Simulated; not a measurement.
# C₇H₈O: geometry at several levels, part 2 of 3

Wanted for C₇H₈O: geometry at several levels.

Gaussian bases.

## (4) Relaxation, HF/6-31G*

input.yaml

```yaml
crystal:
  periodic: [false, false, false]
  atoms:
    - { symbol: O, position_ang: [-2.81163808, 0.20161652, 0.03147143] }
    - { symbol: C, position_ang: [-1.82252384, -0.70257855, 0.48435465] }
    - { symbol: C, position_ang: [-0.40008349, -0.24735087, 0.21435381] }
    - { symbol: C, position_ang: [0.64462986, -1.17946557, 0.06504726] }
    - { symbol: C, position_ang: [1.96172476, -0.74856704, -0.15269723] }
    - { symbol: C, position_ang: [2.24970311, 0.62361404, -0.23245965] }
    - { symbol: C, position_ang: [1.21277853, 1.55964386, -0.09213606] }
    - { symbol: C, position_ang: [-0.10260516, 1.12679973, 0.13124318] }
    - { symbol: H, position_ang: [-2.64951202, 0.34102732, -0.92112757] }
    - { symbol: H, position_ang: [-1.97896511, -0.79130694, 1.58215645] }
    - { symbol: H, position_ang: [-1.96356715, -1.73201089, 0.06982823] }
    - { symbol: H, position_ang: [0.42094852, -2.25785377, 0.1147083] }
    - { symbol: H, position_ang: [2.76782138, -1.48894023, -0.27109948] }
    - { symbol: H, position_ang: [3.28208093, 0.96268651, -0.40819609] }
    - { symbol: H, position_ang: [1.43119966, 2.63703015, -0.15473261] }
    - { symbol: H, position_ang: [-0.92452191, 1.85029574, 0.24355537] }
basis:
  gaussian: { orbitals: "6-31G*" }
hamiltonian:
  xc: hf
relax:
  f_tol: 0.004
  max_steps: 150
```

Launch:

```bash
$ dft run input.yaml --threads 4 --pin off --max-ram 10240MiB --backend cpu --events-out ev --progress --plain --runs-dir out
```

Standard output:

```text
Warning: RAYON_NUM_THREADS=4 ignored (pool sized by the plan → 4); use --threads N
The last accepted step is kept in <dir> (removed where the run ends without a failure and the disk answers)
Engine: dft, aarch64-unknown-linux-gnu
Functional definition: HF
  exchange = exact_x
  correlation = 0
1567 factors; integrals over basis functions are off by at most 4.4e-4 eV
mean field evaluation 1: about -9372.3379 eV, gradient 3.8e1 eV
mean field evaluation 2: about -9372.4806 eV, gradient 3.8e1 eV
mean field evaluation 4: about -9376.4269 eV, gradient 5.3e0 eV
mean field evaluation 8: about -9376.4965 eV, gradient 2.1e-4 eV
mean field -9376.49645768 eV, -344.5798892022 hartree, gradient 1.5e-5 eV, S^2 0.000000; 0 other end points of the search recorded, 0 dependent functions left out
the calculation of the forces begins
reference -9376.49645768 eV, -344.5798892022 hartree; 29, 29 occupied and 107, 107 virtual orbitals, 1567 factors
relax step   1: F+E_penalty+E_count = -9376.49645768 eV  Δ(F+E_penalty+E_count) = +0.000e0 eV  max|allowed force component| = 1.427e0 eV/Å  Δτ_max = 0.0000 Å  (38 SCF iters, accepted)
these checks for a lower state are left out or cut short: starts, cluster_reference, orbital_swaps, neighbouring_geometries, increment
1567 factors; integrals over basis functions are off by at most 4.1e-4 eV
mean field evaluation 16: about -9376.6757 eV, gradient 2.6e-3 eV
mean field -9376.67570410 eV, -344.5864763867 hartree, gradient 3.1e-5 eV, S^2 0.000000; 0 other end points of the search recorded, 0 dependent functions left out
the calculation of the forces begins
reference -9376.67570410 eV, -344.5864763867 hartree; 29, 29 occupied and 107, 107 virtual orbitals, 1567 factors
relax step   2: F+E_penalty+E_count = -9376.67570410 eV  Δ(F+E_penalty+E_count) = -1.792e-1 eV  max|allowed force component| = 3.704e-1 eV/Å  Δτ_max = 0.0556 Å  (36 SCF iters, accepted)
these checks for a lower state are left out or cut short: starts, cluster_reference, orbital_swaps, neighbouring_geometries, increment
1567 factors; integrals over basis functions are off by at most 4.0e-4 eV
mean field -9376.68520560 eV, -344.5868255604 hartree, gradient 3.4e-5 eV, S^2 0.000000; 0 other end points of the search recorded, 0 dependent functions left out
the calculation of the forces begins
reference -9376.68520560 eV, -344.5868255604 hartree; 29, 29 occupied and 107, 107 virtual orbitals, 1567 factors
relax step   3: F+E_penalty+E_count = -9376.68520560 eV  Δ(F+E_penalty+E_count) = -9.502e-3 eV  max|allowed force component| = 9.009e-2 eV/Å  Δτ_max = 0.0213 Å  (36 SCF iters, accepted)
these checks for a lower state are left out or cut short: starts, cluster_reference, orbital_swaps, neighbouring_geometries, increment
1567 factors; integrals over basis functions are off by at most 4.0e-4 eV
mean field evaluation 32: about -9376.6865 eV, gradient 2.7e-5 eV
mean field -9376.68649537 eV, -344.5868729586 hartree, gradient 2.7e-5 eV, S^2 0.000000; 0 other end points of the search recorded, 0 dependent functions left out
the calculation of the forces begins
reference -9376.68649537 eV, -344.5868729586 hartree; 29, 29 occupied and 107, 107 virtual orbitals, 1567 factors
relax step   4: F+E_penalty+E_count = -9376.68649537 eV  Δ(F+E_penalty+E_count) = -1.290e-3 eV  max|allowed force component| = 5.598e-2 eV/Å  Δτ_max = 0.0221 Å  (37 SCF iters, accepted)
these checks for a lower state are left out or cut short: starts, cluster_reference, orbital_swaps, neighbouring_geometries, increment
1567 factors; integrals over basis functions are off by at most 4.0e-4 eV
mean field -9376.68699231 eV, -344.5868912208 hartree, gradient 1.4e-5 eV, S^2 0.000000; 0 other end points of the search recorded, 0 dependent functions left out
the calculation of the forces begins
reference -9376.68699231 eV, -344.5868912208 hartree; 29, 29 occupied and 107, 107 virtual orbitals, 1567 factors
relax step   5: F+E_penalty+E_count = -9376.68699231 eV  Δ(F+E_penalty+E_count) = -4.969e-4 eV  max|allowed force component| = 1.731e-2 eV/Å  Δτ_max = 0.0147 Å  (30 SCF iters, accepted)
these checks for a lower state are left out or cut short: starts, cluster_reference, orbital_swaps, neighbouring_geometries, increment
1567 factors; integrals over basis functions are off by at most 4.0e-4 eV
mean field -9376.68757059 eV, -344.5869124722 hartree, gradient 2.8e-5 eV, S^2 0.000000; 0 other end points of the search recorded, 0 dependent functions left out
the calculation of the forces begins
reference -9376.68757059 eV, -344.5869124722 hartree; 29, 29 occupied and 107, 107 virtual orbitals, 1567 factors
relax step   6: F+E_penalty+E_count = -9376.68757059 eV  Δ(F+E_penalty+E_count) = -5.783e-4 eV  max|allowed force component| = 5.150e-2 eV/Å  Δτ_max = 0.0398 Å  (37 SCF iters, accepted)
these checks for a lower state are left out or cut short: starts, cluster_reference, orbital_swaps, neighbouring_geometries, increment
1567 factors; integrals over basis functions are off by at most 4.0e-4 eV
mean field -9376.68785689 eV, -344.5869229935 hartree, gradient 2.7e-5 eV, S^2 0.000000; 0 other end points of the search recorded, 0 dependent functions left out
the calculation of the forces begins
reference -9376.68785689 eV, -344.5869229935 hartree; 29, 29 occupied and 107, 107 virtual orbitals, 1567 factors
relax step   7: F+E_penalty+E_count = -9376.68785689 eV  Δ(F+E_penalty+E_count) = -2.863e-4 eV  max|allowed force component| = 4.463e-2 eV/Å  Δτ_max = 0.0243 Å  (37 SCF iters, accepted)
these checks for a lower state are left out or cut short: starts, cluster_reference, orbital_swaps, neighbouring_geometries, increment
1567 factors; integrals over basis functions are off by at most 4.0e-4 eV
mean field -9376.68827323 eV, -344.5869382937 hartree, gradient 3.0e-5 eV, S^2 0.000000; 0 other end points of the search recorded, 0 dependent functions left out
the calculation of the forces begins
reference -9376.68827323 eV, -344.5869382937 hartree; 29, 29 occupied and 107, 107 virtual orbitals, 1567 factors
relax step   8: F+E_penalty+E_count = -9376.68827323 eV  Δ(F+E_penalty+E_count) = -4.163e-4 eV  max|allowed force component| = 4.211e-2 eV/Å  Δτ_max = 0.0490 Å  (36 SCF iters, accepted)
these checks for a lower state are left out or cut short: starts, cluster_reference, orbital_swaps, neighbouring_geometries, increment
1567 factors; integrals over basis functions are off by at most 4.0e-4 eV
mean field evaluation 64: about -9376.6884 eV, gradient 2.6e-3 eV
mean field -9376.68838628 eV, -344.5869424483 hartree, gradient 2.7e-5 eV, S^2 0.000000; 0 other end points of the search recorded, 0 dependent functions left out
the calculation of the forces begins
reference -9376.68838628 eV, -344.5869424483 hartree; 29, 29 occupied and 107, 107 virtual orbitals, 1567 factors
relax step   9: F+E_penalty+E_count = -9376.68838628 eV  Δ(F+E_penalty+E_count) = -1.131e-4 eV  max|allowed force component| = 4.496e-2 eV/Å  Δτ_max = 0.0242 Å  (37 SCF iters, accepted)
these checks for a lower state are left out or cut short: starts, cluster_reference, orbital_swaps, neighbouring_geometries, increment
1567 factors; integrals over basis functions are off by at most 4.0e-4 eV
mean field -9376.68852542 eV, -344.5869475615 hartree, gradient 1.3e-5 eV, S^2 0.000000; 0 other end points of the search recorded, 0 dependent functions left out
the calculation of the forces begins
reference -9376.68852542 eV, -344.5869475615 hartree; 29, 29 occupied and 107, 107 virtual orbitals, 1567 factors
relax step  10: F+E_penalty+E_count = -9376.68852542 eV  Δ(F+E_penalty+E_count) = -1.391e-4 eV  max|allowed force component| = 3.755e-2 eV/Å  Δτ_max = 0.0115 Å  (30 SCF iters, accepted)
these checks for a lower state are left out or cut short: starts, cluster_reference, orbital_swaps, neighbouring_geometries, increment
1567 factors; integrals over basis functions are off by at most 4.0e-4 eV
mean field -9376.68839506 eV, -344.5869427706 hartree, gradient 2.2e-5 eV, S^2 0.000000; 0 other end points of the search recorded, 0 dependent functions left out
the calculation of the forces begins
reference -9376.68839506 eV, -344.5869427706 hartree; 29, 29 occupied and 107, 107 virtual orbitals, 1567 factors
relax step  11: F+E_penalty+E_count = -9376.68839506 eV  Δ(F+E_penalty+E_count) = +1.304e-4 eV  max|allowed force component| = 7.215e-2 eV/Å  Δτ_max = 0.0028 Å  (28 SCF iters, rejected (line search))
these checks for a lower state are left out or cut short: starts, cluster_reference, orbital_swaps, neighbouring_geometries, increment
1567 factors; integrals over basis functions are off by at most 4.0e-4 eV
mean field -9376.68856664 eV, -344.5869490764 hartree, gradient 1.3e-5 eV, S^2 0.000000; 0 other end points of the search recorded, 0 dependent functions left out
the calculation of the forces begins
reference -9376.68856664 eV, -344.5869490764 hartree; 29, 29 occupied and 107, 107 virtual orbitals, 1567 factors
relax step  12: F+E_penalty+E_count = -9376.68856664 eV  Δ(F+E_penalty+E_count) = -4.122e-5 eV  max|allowed force component| = 1.097e-2 eV/Å  Δτ_max = 0.0014 Å  (28 SCF iters, accepted)
these checks for a lower state are left out or cut short: starts, cluster_reference, orbital_swaps, neighbouring_geometries, increment
1567 factors; integrals over basis functions are off by at most 4.0e-4 eV
mean field -9376.68857808 eV, -344.5869494967 hartree, gradient 1.3e-5 eV, S^2 0.000000; 0 other end points of the search recorded, 0 dependent functions left out
the calculation of the forces begins
reference -9376.68857808 eV, -344.5869494967 hartree; 29, 29 occupied and 107, 107 virtual orbitals, 1567 factors
relax step  13: F+E_penalty+E_count = -9376.68857808 eV  Δ(F+E_penalty+E_count) = -1.144e-5 eV  max|allowed force component| = 2.982e-3 eV/Å  Δτ_max = 0.0024 Å  (28 SCF iters, accepted)
1567 factors; integrals over basis functions are off by at most 4.0e-4 eV
mean field evaluation 96: about -9376.6240 eV, gradient 5.2e0 eV
mean field -9376.68857808 eV, -344.5869494967 hartree, gradient 1.3e-5 eV, S^2 0.000000; 1 other end points of the search recorded, 0 dependent functions left out
the calculation of the forces begins
reference -9376.68857808 eV, -344.5869494967 hartree; 29, 29 occupied and 107, 107 virtual orbitals, 1567 factors
Total energy: -9376.68857808 eV, -344.5869494967 hartree
Atom 0 at    -2.778323     0.131850    -0.092000 Å, force    -0.002228     0.001298    -0.000448 eV/Å
Atom 1 at    -1.806425    -0.676412     0.513594 Å, force     0.000994    -0.000518    -0.000306 eV/Å
Atom 2 at    -0.388177    -0.224105     0.230877 Å, force     0.002600    -0.001251     0.002877 eV/Å
Atom 3 at     0.626382    -1.150189     0.032792 Å, force    -0.002982     0.000852    -0.000888 eV/Å
Atom 4 at     1.930087    -0.735770    -0.195322 Å, force     0.000506     0.000618     0.000970 eV/Å
Atom 5 at     2.230737     0.614586    -0.235882 Å, force    -0.000302     0.000057    -0.001471 eV/Å
Atom 6 at     1.221940     1.547353    -0.045246 Å, force     0.001822     0.000126     0.000639 eV/Å
Atom 7 at    -0.077191     1.131273     0.188076 Å, force    -0.001898    -0.000584    -0.000557 eV/Å
Atom 8 at    -2.641748     0.131677    -1.029925 Å, force     0.000552    -0.000036    -0.000211 eV/Å
Atom 9 at    -2.009235    -0.623919     1.576219 Å, force     0.001028    -0.000221    -0.000746 eV/Å
Atom 10 at    -1.926388    -1.715120     0.214794 Å, force     0.000063    -0.000514     0.000702 eV/Å
Atom 11 at     0.400437    -2.202806     0.053721 Å, force    -0.000242     0.000239    -0.000456 eV/Å
Atom 12 at     2.704735    -1.466197    -0.347759 Å, force     0.000110    -0.000250     0.000570 eV/Å
Atom 13 at     3.239936     0.938946    -0.417148 Å, force    -0.000095     0.000130    -0.000603 eV/Å
Atom 14 at     1.448725     2.598340    -0.077086 Å, force    -0.000242     0.000159     0.000962 eV/Å
Atom 15 at    -0.858022     1.855132     0.334563 Å, force     0.000313    -0.000105    -0.001035 eV/Å
Dipole moment:     0.262584    -0.151646    -0.177699 e Å
```

Run time: 25 s. Hardware: 4 threads of Arm Neoverse V1, shared host; peak memory 0.38 GiB.

The steps of the relaxation:

```csv
step,E - E(step 1) (eV),largest force component (eV/Å)
1,0.0000,1.4268
2,-0.1792,0.3704
3,-0.1887,0.0901
4,-0.1900,0.0560
5,-0.1905,0.0173
6,-0.1911,0.0515
7,-0.1914,0.0446
8,-0.1918,0.0421
9,-0.1919,0.0450
10,-0.1921,0.0376
11,-0.1919,0.0721
12,-0.1921,0.0110
13,-0.1921,0.0030
```

Step 1 is the start. Step 11 was tried and not accepted.

Before: Bond lengths (14 of 16 bonds, heavy atoms first): O1–C2 1.415 Å, C2–C3 1.518 Å, C3–C4 1.408 Å, C4–C5 1.403 Å, C5–C6 1.404 Å, C6–C7 1.404 Å, C3–C8 1.408 Å, C7–C8 1.403 Å, O1–H9 0.976 Å, C2–H10 1.112 Å, C2–H11 1.119 Å, C4–H12 1.102 Å, C5–H13 1.101 Å, C6–H14 1.101 Å. Angles (14 of 25 angles, heavy atoms first): O1–C2–C3 114.0°, C2–C3–C4 121.0°, C2–C3–C8 120.1°, C4–C3–C8 118.9°, C3–C4–C5 120.6°, C4–C5–C6 120.1°, C5–C6–C7 119.6°, C6–C7–C8 120.2°, C3–C8–C7 120.6°, O1–C2–H10 105.6°, O1–C2–H11 112.4°, C3–C2–H10 109.3°, C3–C2–H11 109.2°, C2–O1–H9 106.7°.

After: Bond lengths (14 of 16 bonds, heavy atoms first): O1–C2 1.402 Å, C2–C3 1.515 Å, C3–C4 1.388 Å, C4–C5 1.387 Å, C5–C6 1.384 Å, C6–C7 1.387 Å, C3–C8 1.391 Å, C7–C8 1.384 Å, O1–H9 0.948 Å, C2–H10 1.083 Å, C2–H11 1.087 Å, C4–H12 1.077 Å, C5–H13 1.076 Å, C6–H14 1.075 Å. Angles (14 of 25 angles, heavy atoms first): O1–C2–C3 113.3°, C2–C3–C4 120.8°, C2–C3–C8 120.4°, C4–C3–C8 118.8°, C3–C4–C5 120.7°, C4–C5–C6 120.0°, C5–C6–C7 119.6°, C6–C7–C8 120.2°, C3–C8–C7 120.5°, O1–C2–H10 105.4°, O1–C2–H11 110.8°, C3–C2–H10 110.1°, C3–C2–H11 109.7°, C2–O1–H9 109.1°.

(Part 2 of 3 ends here.)
